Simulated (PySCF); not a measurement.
# CH4AlBrO (SMILES [CH3][Al]([OH])[Br]): BLYP/def2-SVP

Aim: the vertical ionisation energy of CH4AlBrO at BLYP/def2-SVP, from 2 runs. Input form: a Python script.

Program for the calculation: PySCF 2.14.0.

### Step 1. The system as given

CH4AlBrO has 8 atoms, charge 0, and is taken as a singlet. SMILES: `[CH3][Al]([OH])[Br]`. Geometry: relaxed at PBE0-D4/def2-TZVP. This is one conformer, not always the lowest.

Bond lengths: C1–Al2 1.930 Å, Al2–O3 1.689 Å, Al2–Br4 2.266 Å, C1–H5 1.093 Å, C1–H6 1.092 Å, C1–H7 1.093 Å, O3–H8 0.956 Å. Angles: C1–Al2–O3 120.9°, C1–Al2–Br4 121.3°, O3–Al2–Br4 117.8°, Al2–C1–H5 110.8°, Al2–C1–H6 111.3°, Al2–C1–H7 110.8°, Al2–O3–H8 123.2°, H5–C1–H6 108.5°, H5–C1–H7 106.9°, H6–C1–H7 108.5°.

### Step 2. A single-point energy at BLYP/def2-SVP

Input file input.xyz:

```xyz
8
CH4AlBrO
C      0.042800     1.297700    -0.084400
Al    -0.087700    -0.627200    -0.128500
O      0.530700    -1.567200     1.131100
Br    -1.071500    -1.702000    -1.863900
H     -0.949600     1.754600    -0.128800
H      0.541700     1.640900     0.824100
H      0.601900     1.668200    -0.948000
H      0.484100    -2.522100     1.142800
```

Input file input.py:

```python
# [CH3][Al]([OH])[Br]
from pyscf import gto, dft

mol = gto.M(
    atom='input.xyz',
    spin=0,
    max_memory=1860,
    verbose=3,
    basis='def2-svp',
)

myscf = dft.RKS(mol, xc='blyp')
myscf.conv_tol = 1e-10
myscf.grids.level = 5
myscf.kernel()
if not myscf.converged:
    myscf = myscf.newton().run(myscf.mo_coeff, myscf.mo_occ)

e_tot = myscf.e_tot
print('Final energy', e_tot)
```

On the command line:

```bash
$ OMP_NUM_THREADS=1 python input.py
```

Log:

```text
converged SCF energy = -2931.96024771
Final energy -2931.960247709996
```

It took 27 s on 1 thread of Arm Neoverse V1, shared host; peak memory 0.52 GiB.

### Step 3. The doublet cation

Input file run.py:

```python
from pyscf import gto, dft

system = gto.M(
    atom='''
C      0.080880     2.452298    -0.159493
Al    -0.165729    -1.185236    -0.242830
O      1.002878    -2.961579     2.137469
Br    -2.024842    -3.216314    -3.522261
H     -1.794484     3.315713    -0.243397
H      1.023665     3.100852     1.557323
H      1.137426     3.152441    -1.791460
H      0.914816    -4.766078     2.159579
''',
    verbose=4,
    max_memory=1860,
    unit='bohr',
    basis='def2-svp',
    spin=1,
    charge=1,
)

myscf = dft.UKS(system)
myscf.xc = 'blyp'
myscf.conv_tol = 1e-10
myscf.grids.level = 5
myscf.kernel()
if not myscf.converged:
    myscf = myscf.newton().run(myscf.mo_coeff, myscf.mo_occ)

energy = myscf.e_tot
print('Final energy', energy)
```

On the command line:

```bash
$ OMP_NUM_THREADS=1 python run.py
```

Log:

```text
PySCF version 2.14.0

[INPUT] num. atoms = 8
[INPUT] num. electrons = 65
[INPUT] charge = 1
[INPUT] spin (= nelec alpha-beta = 2S) = 1
[INPUT] symmetry False subgroup None
[INPUT] Mole.unit = bohr
[INPUT] Symbol           X                Y                Z      unit          X                Y                Z       unit  Magmom
[INPUT]  1 C      0.042799852819   1.297700215985  -0.084400060901 AA    0.080880000000   2.452298000000  -0.159493000000 Bohr   0.0
[INPUT]  2 Al    -0.087700009989  -0.627199880762  -0.128500102128 AA   -0.165729000000  -1.185236000000  -0.242830000000 Bohr   0.0
[INPUT]  3 O      0.530700182933  -1.567200115139   1.131099883848 AA    1.002878000000  -2.961579000000   2.137469000000 Bohr   0.0
[INPUT]  4 Br    -1.071500242114  -1.702000071963  -1.863900252112 AA   -2.024842000000  -3.216314000000  -3.522261000000 Bohr   0.0
[INPUT]  5 H     -0.949600038161   1.754599757551  -0.128800145606 AA   -1.794484000000   3.315713000000  -0.243397000000 Bohr   0.0
[INPUT]  6 H      0.541700189616   1.640900212836   0.824099841642 AA    1.023665000000   3.100852000000   1.557323000000 Bohr   0.0
[INPUT]  7 H      0.601899918308   1.668199935970  -0.947999806275 AA    1.137426000000   3.152441000000  -1.791460000000 Bohr   0.0
[INPUT]  8 H      0.484099779385  -2.522099863067   1.142799991981 AA    0.914816000000  -4.766078000000   2.159579000000 Bohr   0.0

nuclear repulsion = 290.919360034576
number of shells = 44
number of NR pGTOs = 186
number of NR cGTOs = 98
basis = def2-svp
ecp = {}

******** <class 'pyscf.dft.uks.UKS'> ********
method = UKS
initial guess = minao
damping factor = 0
level_shift factor = 0
DIIS = <class 'pyscf.scf.diis.CDIIS'>
diis_start_cycle = 1
diis_space = 8
diis_damp = 0
SCF conv_tol = 1e-10
SCF conv_tol_grad = None
SCF max_cycles = 50
direct_scf = True
direct_scf_tol = 1e-13
number electrons alpha = 33  beta = 32
[... 21 lines left out ...]
WARN: HOMO -0.306018376454468 >= LUMO -0.306018376454465
[... 28 lines left out ...]
WARN: beta  nocc = 32  HOMO -0.471414484834516 >= LUMO -0.471264932738471
[... 1 line left out ...]
WARN: HOMO -0.471414484834516 >= LUMO -0.471264932738471
[... 50 lines left out ...]
converged SCF energy = -2931.60103979747  <S^2> = 0.75207571  2S+1 = 2.0020746
Final energy -2931.6010397974746
```

It took 71 s on 1 thread of Arm Neoverse V1, shared host; peak memory 0.54 GiB.

### Step 4. What came out

Level: BLYP/def2-SVP.

```
                                          quantity           value
                    singlet CH4AlBrO: total energy  -2931.96025 Eh
                   singlet CH4AlBrO: dipole moment          0.72 D
                     singlet CH4AlBrO: HOMO energy        -6.61 eV
                     singlet CH4AlBrO: LUMO energy        -0.82 eV
                   singlet CH4AlBrO: HOMO–LUMO gap         5.78 eV
                      doublet cation: total energy  -2931.60104 Eh
doublet cation: HOMO energy (highest over α and β)       -12.94 eV
 doublet cation: LUMO energy (lowest over α and β)       -12.83 eV
                              doublet cation: ⟨S²⟩           0.752
vertical ionisation energy (to the doublet cation)        9.775 eV
```

In words: Removing an electron at fixed nuclei costs 9.77 eV (943 kJ/mol). −ε(HOMO) before ionisation, 6.61 eV, is 3.17 eV below this ionisation energy. Mulliken charges (doublet cation) run from -0.26 on O3 to +0.74 on Al2; they depend strongly on the basis.
